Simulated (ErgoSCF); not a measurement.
**One shape, several levels: ZnH2O (SMILES [OH][ZnH])**

Wanted: a comparison of 3 runs (HF/STO-3G, HF/def2-SVP, PBE0/def2-SVP) of ZnH2O. 

Program for the calculation: ErgoSCF 3.8.

2 further runs of the same task are left out: 2 that didn't finish.

## 1. Starting point

ZnH2O has 4 atoms, charge 0, and is taken as a singlet. As SMILES, `[OH][ZnH]`. The shape is that of a PBE0-D4/def2-TZVP optimisation.

Bond lengths: O1–Zn2 1.774 Å, O1–H3 0.958 Å, Zn2–H4 1.514 Å. Angles: O1–Zn2–H4 176.0°, Zn2–O1–H3 117.8°.

## 2. A single-point energy at HF/STO-3G (run 1)

File geom.xyz:

```xyz
4

O      0.383200    -0.976300     0.546000
Zn     0.072800     0.593300    -0.221100
H     -0.305200    -1.640400     0.498600
H     -0.095300     1.963200    -0.843900
```

File ergo.in:

```
set_nthreads(1)
molecule "geom.xyz"
basis = "STO-3G"
scf.use_diagonalization = 1
scf.max_number_of_iterations = 120
scf.output_mulliken_pop = 1
spin_polarization = 0
tmpdir = "."
run "HF"
```

The basis set STO-3G is read from a file made from the Basis Set Exchange's data (not shown).

Started as:

```
$ ergo ergo.in
```

Output:

```text
[...]
INSC SCF_general constructor, number of basis functions: 25
[...]
INSC Energy   1 =      -1719.88528084857
[...]
INDE E_LUMO =          0.22793068004
[...]
INSC Energy  26 =      -1832.19238302824  ( diff     -0.000000000013188 )
[...]
RESC CONVERGED after  26 iterations.
RESC FINAL ENERGY:      -1832.19238302824
[...]
INSC SCF: dipole_moment_x [atomic units] =      -0.25382730
INSC SCF: dipole_moment_y [atomic units] =      -0.04950384
INSC SCF: dipole_moment_z [atomic units] =      -0.09532720
[...]
```

It took 4.5 s on 1 thread of Arm Neoverse V1, shared host; peak memory 0.26 GiB.

## 3. The energy at HF/def2-SVP (run 2)

File ergo.in:

```
# HF on H2OZn
set_nthreads(1)
molecule_inline
O    0.72414305  -1.84493962   1.03179046
Zn   0.13757206   1.12117451  -0.41781845
H   -0.57674441  -3.09990673   0.94221745
H   -0.18009090   3.70991033  -1.59473988
EOF
scf.use_diagonalization = 1
tmpdir = "."
basis = "def2-SVP"
scf.max_number_of_iterations = 120
scf.output_mulliken_pop = 1
charge = 0
run "HF"
```

The basis set def2-SVP is read from a file made from the Basis Set Exchange's data (not shown).

Started as:

```
$ ergo ergo.in
```

Output:

```text
[...]
INSC SCF_general constructor, number of basis functions: 55
[...]
INSC Energy   1 =       -986.99281060350
[...]
INDE E_LUMO =          0.08891906213
[...]
INSC Energy  18 =      -1853.51629833997  ( diff      0.000000000000909 )
[...]
RESC CONVERGED after  18 iterations.
RESC FINAL ENERGY:      -1853.51629833997
[...]
INSC SCF: dipole_moment_x [atomic units] =      -0.62014515
INSC SCF: dipole_moment_y [atomic units] =       0.12891438
INSC SCF: dipole_moment_z [atomic units] =      -0.33287310
[...]
```

Wall time 18 s (1 thread of Arm Neoverse V1, shared host); peak memory 0.26 GiB.

## 4. The energy at PBE0/def2-SVP (run 3)

File input.xyz:

```xyz
4
H2OZn
O      0.383200    -0.976300     0.546000
Zn     0.072800     0.593300    -0.221100
H     -0.305200    -1.640400     0.498600
H     -0.095300     1.963200    -0.843900
```

File input.ego:

```
set_nthreads(1)
molecule "input.xyz"
XC.sparse_mode = 0
XC.radint = 1e-11
XC.angint = 41
scf.max_number_of_iterations = 120
basis = "def2-SVP"
scf.use_diagonalization = 1
tmpdir = "."
scf.output_mulliken_pop = 1
run "PBE0"
```

The basis set def2-SVP is read from a file made from the Basis Set Exchange's data (not shown).

Started as:

```
$ ergo < input.ego
```

Output:

```text
[...]
INDF Weighted mixed functional:
[...]
INSC Energy   1 =      -1000.23799460792
[...]
INDE E_LUMO =          0.00653262549
[...]
INSC Energy  24 =      -1855.16655507174  ( diff     -0.000000000044793 )
[...]
RESC CONVERGED after  24 iterations.
RESC FINAL ENERGY:      -1855.16655507174
[...]
INSC SCF: dipole_moment_x [atomic units] =      -0.54497028
INSC SCF: dipole_moment_y [atomic units] =       0.07110886
INSC SCF: dipole_moment_z [atomic units] =      -0.27568598
[...]
```

It took 27 s on 1 thread of Arm Neoverse V1, shared host; peak memory 0.26 GiB.

## 5. The series

```
run          level  integration grid  radint   energy (Eh)  dipole moment (D)  wall time
  1      HF/STO-3G                 –       –  -1832.192383               0.70      4.5 s
  2    HF/def2-SVP                 –       –  -1853.516298               1.82       18 s
  3  PBE0/def2-SVP             Turbo   1e-11  -1855.166555               1.56       27 s
```

## 6. What came out

```
            quantity           value
 run 3: total energy  -1855.16656 Eh
run 3: dipole moment          1.56 D
```

The dipole moment (its size) runs from 0.70 D (HF/STO-3G) to 1.82 D (HF/def2-SVP). In run 1 the basis is minimal, so the values are rough. All runs together took 50 s, the longest 27 s.
